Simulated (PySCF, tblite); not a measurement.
# C₃H₁₂GeSi: geometry, infrared bands and NMR shifts

Wanted: the infrared bands and NMR shifts of C₃H₁₂GeSi (`[CH3][GeH]([CH3])[CH2][SiH3]`), by calculation.

Computed with tblite 0.8.0 and PySCF 2.14.0, with density-fitted response routines of our own, on a single molecule in the gas phase. Atoms are numbered from 0 throughout.

### 1 The starting structure

17 atoms, charge 0, multiplicity 1; geometry from: force field or distance geometry start.

Bonds of the start (Å): C0–Ge1 1.93, Ge1–C2 1.96, Ge1–C3 1.95, C3–Si4 1.88, C0–H5 1.12, C0–H6 1.11, C0–H7 1.11, Ge1–H8 1.54, C2–H9 1.10, C2–H10 1.12, C2–H11 1.10, C3–H12 1.11, C3–H13 1.10, Si4–H14 1.48, Si4–H15 1.47, Si4–H16 1.46.

### 2 Relaxing the molecule with GFN2-xTB

The job: settings as JSON, then the geometry in Å.

```
{"job": {"kind": "relax", "xc": "GFN2-xTB", "basis": "xTB"}, "charge": 0, "multiplicity": 1}
C     -1.514600     1.325100    -0.420200
Ge    -0.685600    -0.401300    -0.687500
C     -1.055600    -1.554400     0.850000
C      1.241800    -0.192000    -0.913500
Si     1.996800     0.586100     0.619300
H     -2.629500     1.199900    -0.388200
H     -1.174000     1.774700     0.531800
H     -1.246600     2.003200    -1.256300
H     -1.256500    -1.063800    -1.955200
H     -0.538100    -2.518200     0.729700
H     -2.160500    -1.734200     0.902700
H     -0.728400    -1.058100     1.780300
H      1.695700    -1.195200    -1.056500
H      1.444000     0.441900    -1.790200
H      1.404100     1.925200     0.830400
H      3.444700     0.731700     0.423800
H      1.755200    -0.258600     1.789700
```

On the command line:

```console
> OMP_NUM_THREADS=1 python probes_run.py task.json out
```

One launch serves the whole session: the jobs run in the order shown.

The log of the run:

```text
step      E/eV     max force
  0    -439.89692    1.114
  1    -439.97348    0.462
  2    -439.99686    0.260
  3    -440.00527    0.253
  4    -440.01857    0.190
  5    -440.02227    0.153
  6    -440.02688    0.239
  7    -440.03043    0.201
  8    -440.03297    0.127
  9    -440.03407    0.083
 10    -440.03463    0.054
 11    -440.03507    0.053
 12    -440.03556    0.075
 13    -440.03611    0.082
 14    -440.03667    0.052
 15    -440.03726    0.063
 16    -440.03804    0.086
 17    -440.03928    0.156
 18    -440.04096    0.181
 19    -440.04240    0.121
 20    -440.04306    0.069
 21    -440.04335    0.062
 22    -440.04366    0.075
 23    -440.04425    0.112
 24    -440.04510    0.116
 25    -440.04587    0.065
 26    -440.04626    0.041
 27    -440.04643    0.031
 28    -440.04656    0.038
 29    -440.04668    0.027
 30    -440.04676    0.016
 31    -440.04680    0.015
 32    -440.04683    0.021
 33    -440.04686    0.019
 34    -440.04688    0.012
 35    -440.04690    0.012
 36    -440.04691    0.011
 37    -440.04692    0.010
```

Hardware: 1 thread of Arm Neoverse N1, shared host.

Relaxation path: (not every step is listed)

```csv
step,energy from step 0 (eV),largest force (eV/Å)
0,0.0000,1.1135
1,-0.0766,0.4618
2,-0.0999,0.2603
3,-0.1083,0.2532
4,-0.1216,0.1900
5,-0.1253,0.1525
6,-0.1300,0.2386
7,-0.1335,0.2013
8,-0.1360,0.1271
10,-0.1377,0.0538
12,-0.1386,0.0749
14,-0.1397,0.0521
16,-0.1411,0.0862
18,-0.1440,0.1814
20,-0.1461,0.0694
22,-0.1467,0.0747
24,-0.1482,0.1156
26,-0.1493,0.0406
28,-0.1496,0.0378
30,-0.1498,0.0164
32,-0.1499,0.0208
33,-0.1499,0.0189
34,-0.1500,0.0117
35,-0.1500,0.0124
36,-0.1500,0.0114
37,-0.1500,0.0099
```

Close pairs (by a distance rule), those that changed most:

```csv
bond,before (Å),after (Å),change (Å)
C0–Ge1,1.934,1.977,+0.043
C0–H5,1.122,1.086,-0.036
C2–H10,1.121,1.087,-0.034
Ge1–C3,1.952,1.984,+0.033
C0–H7,1.109,1.086,-0.023
C3–H12,1.110,1.089,-0.021
C0–H6,1.107,1.087,-0.020
Ge1–C2,1.957,1.977,+0.020
```

The next job starts from the end point, and lists it.

### 3 Harmonic vibrations with GFN2-xTB

The job: settings as JSON, then the geometry in Å.

```
{"job": {"kind": "ir", "xc": "GFN2-xTB", "basis": "xTB"}, "charge": 0, "multiplicity": 1}
C     -1.592217     1.344396    -0.449675
Ge    -0.696674    -0.403940    -0.668783
C     -1.124825    -1.600421     0.845609
C      1.264869    -0.180694    -0.869641
Si     2.110449     0.613155     0.628160
H     -2.672594     1.230757    -0.435564
H     -1.289333     1.810430     0.483961
H     -1.335431     2.018380    -1.261940
H     -1.224372    -1.049418    -1.946272
H     -0.611038    -2.552602     0.747952
H     -2.191837    -1.798399     0.898522
H     -0.818972    -1.146529     1.784348
H      1.705189    -1.159056    -1.058492
H      1.454150     0.422788    -1.756751
H      1.562345     1.951674     0.866394
H      3.547964     0.722642     0.358855
H      1.905330    -0.211135     1.823407
```

The log of the run:

```text
mode    cm-1     km/mol
  1      36.4      0.14
  2     100.7      0.09
  3     114.3      0.23
  4     122.3      0.17
  5     126.3      0.28
  6     159.1      1.28
  7     161.1      0.74
  8     196.9      4.93
  9     470.9      6.35
 10     490.6     22.40
 11     557.9      3.64
 12     588.8     53.71
 13     589.1     12.39
 14     593.7     12.12
 15     661.5    229.03
 16     676.1     76.46
 17     755.7     54.34
 18     768.7     38.96
 19     790.0    330.15
 20     790.9    250.81
 21     794.7    344.24
 22     811.9    220.50
 23     815.2     80.82
 24     819.7     66.28
 25     999.5      0.04
 26    1099.4     62.34
 27    1328.9      5.23
 28    1329.3      5.68
 29    1439.5      0.73
 30    1465.3      0.08
 31    1467.1      0.27
 32    1470.0      0.82
 33    1472.7      0.16
 34    1841.0    566.82
 35    2230.7    388.75
 36    2233.3    439.66
 37    2236.9    128.97
 38    2968.2     43.90
 39    2977.0     23.57
 40    3017.1      6.40
 41    3018.8      9.19
 42    3020.0     61.33
 43    3022.1     26.29
 44    3023.6     50.72
 45    3024.3     26.33
```

Hardware: 1 thread of Arm Neoverse N1, shared host.

Which atoms move in the most intense modes:

```csv
cm⁻¹,km/mol,atoms
662,229.0,"H8 42 %, C3 22 %"
790,330.1,"H14 16 %, H16 15 %, Si4 12 %, H10 10 %"
791,250.8,"H15 53 %, H14 19 %, H16 18 %"
795,344.2,"H16 33 %, H14 31 %, H15 22 %"
812,220.5,"H7 20 %, H9 18 %, H6 12 %, H11 10 %"
1841,566.8,H8 99 %
2231,388.8,H16 85 %
2233,439.7,"H15 60 %, H14 35 %"
```

### 4 Shielding tensors: PBE0/pcSseg-1

Settings changed since step 3:

```diff
@@ -1,2 +1,2 @@
-{"job": {"kind": "ir", "xc": "GFN2-xTB", "basis": "xTB"}, "charge": 0, "multiplicity": 1}
+{"job": {"kind": "nmr", "xc": "PBE0", "basis": "pcSseg-1"}, "charge": 0, "multiplicity": 1}
 C     -1.592217     1.344396    -0.449675
```

With the program's defaults for keys left out, this is: GIAO PBE0/pcSseg-1 NMR shielding, non-relativistic, gas phase.

The log of the run:

```text
coarse grid: 59032 points
cycle   1  E = -2487.1652284575  dE = -7.196e-01  |g| = 9.623e-01  |ddm| = 3.566e+00
cycle   2  E = -2487.1240751145  dE =  4.115e-02  |g| = 1.015e+00  |ddm| = 1.058e+00
cycle   3  E = -2487.2610578284  dE = -1.370e-01  |g| = 7.971e-02  |ddm| = 6.568e-01
cycle   4  E = -2487.2621440161  dE = -1.086e-03  |g| = 2.296e-02  |ddm| = 8.246e-02
cycle   5  E = -2487.2622847595  dE = -1.407e-04  |g| = 5.331e-03  |ddm| = 2.574e-02
cycle   6  E = -2487.2622919773  dE = -7.218e-06  |g| = 1.081e-03  |ddm| = 5.863e-03
final grid: 123056 points
cycle   7  E = -2487.2622416330  dE = -1.040e-07  |g| = 1.147e-03  |ddm| = 3.268e-03
cycle   8  E = -2487.2622415034  dE =  1.296e-07  |g| = 1.431e-03  |ddm| = 2.543e-03
cycle   9  E = -2487.2622419880  dE = -4.846e-07  |g| = 1.468e-04  |ddm| = 1.298e-03
cycle  10  E = -2487.2622419930  dE = -5.007e-09  |g| = 2.042e-05  |ddm| = 1.602e-04
cycle  11  E = -2487.2622419931  dE = -8.322e-11  |g| = 3.614e-06  |ddm| = 1.838e-05
converged SCF energy = -2487.2622419931

GIAO shielding tensors (ppm)
atom      isotropic    diamagn.    paramagn.     s11        s22        s33       span
  0 C      190.229     251.562     -61.333    183.862    191.169    195.655     11.793
  1 Ge    1389.115    2756.688   -1367.573   1309.253   1420.978   1437.114    127.861
  2 C      190.203     251.552     -61.349    183.820    191.136    195.652     11.832
  3 C      194.943     255.478     -60.535    182.138    200.624    202.068     19.930
  4 Si     426.691     880.064    -453.373    404.033    407.377    468.661     64.628
  5 H       31.474      29.950       1.524     26.096     28.173     40.153     14.057
  6 H       31.370      32.218      -0.849     26.131     29.572     38.406     12.275
  7 H       31.554      30.778       0.776     26.262     28.493     39.907     13.646
  8 H       27.135      30.251      -3.116     20.905     21.576     38.923     18.018
  9 H       31.552      30.775       0.778     26.260     28.489     39.907     13.647
 10 H       31.472      29.949       1.523     26.096     28.171     40.148     14.052
 11 H       31.368      32.218      -0.850     26.126     29.575     38.404     12.278
 12 H       31.804      31.865      -0.061     26.087     28.926     40.398     14.311
 13 H       31.800      31.855      -0.056     26.081     28.917     40.402     14.321
 14 H       27.831      30.126      -2.295     23.612     27.273     32.607      8.995
 15 H       27.584      28.733      -1.149     23.724     24.902     34.126     10.403
 16 H       27.826      30.116      -2.290     23.609     27.270     32.599      8.990
```

It took 47 s on 1 thread of Arm Neoverse N1, shared host; peak memory 0.75 GiB.

Shifts follow as δ = σ(reference) − σ, with reference shieldings (ppm) from runs at the same level and on the same kind of geometry: 1H TMS 31.72, 13C TMS 186.9, 29Si TMS 349.2, 73Ge GeMe4 1331. The references are single molecules in the gas phase. Atoms listed in one row are averaged.

```csv
atoms,environment,σ (ppm),δ (ppm)
"C0, C2",methyl carbon bonded to Ge,190.2,-3.3
C3,sp3 CH2 bonded to Ge and Si,194.9,-8.0
H8,hydrogen on a germanium bonded to 3 C,27.14,4.58
"H14, H15, H16",hydrogen on a silicon bonded to C,27.75,3.97
"H5, H6, H7, H9, H10, H11",hydrogen on a methyl carbon bonded to Ge,31.47,0.25
"H12, H13",hydrogen on an sp3 CH2 bonded to Ge and Si,31.80,-0.08
Ge1,"germanium bonded to 3 C, H",1389,-58
Si4,"silicon bonded to C, 3 H",426.7,-77.5
```

Charges from the same density, by scheme (e):

```csv
atoms,Mulliken,IAO,Hirshfeld,ESP fit
"C0, C2",-0.54,-0.68,-0.21,-0.63
Ge1,0.49,0.80,0.39,0.77
C3,-0.78,-0.79,-0.24,-0.51
Si4,0.50,0.60,0.30,0.53
```

Mayer bond orders: C0–Ge1 1.01, Ge1–C2 1.01, Ge1–C3 0.96, C3–Si4 0.91.

### 5 Outcome

| quantity | value |
| --- | --- |
| strongest single infrared mode (GFN2-xTB) | 1841 cm⁻¹, 567 km/mol |
| zero-point energy (GFN2-xTB) | 81.0 kcal/mol |
| 13C shifts against TMS (PBE0/pcSseg-1, means over atoms taken as alike) | -3.3, -8.0 ppm |
| 1H shifts against TMS (PBE0/pcSseg-1, means over atoms taken as alike) | 4.58, 3.97, 0.25, -0.08 ppm |
| 73Ge shifts against GeMe4 (PBE0/pcSseg-1) | -58 ppm |
| 29Si shifts against TMS (PBE0/pcSseg-1) | -77.5 ppm |

In words: Relaxing lowered the energy by 0.150 eV in 37 steps; the close pair that moved most is C0–Ge1, from 1.934 to 1.977 Å. No mode is imaginary among the 45: a minimum at this level. The strongest single mode, at 1841 cm⁻¹, moves mainly H8. Unscaled tight-binding wavenumbers are off by several per cent, some by more. Its intensities can rank the bands wrongly. At PBE0/pcSseg-1: The widest tensor belongs to Ge1: span 128 ppm, with a paramagnetic part of -1368 ppm. Spin-orbit coupling is left out, which matters for shieldings and couplings at and beside the heavy atoms.
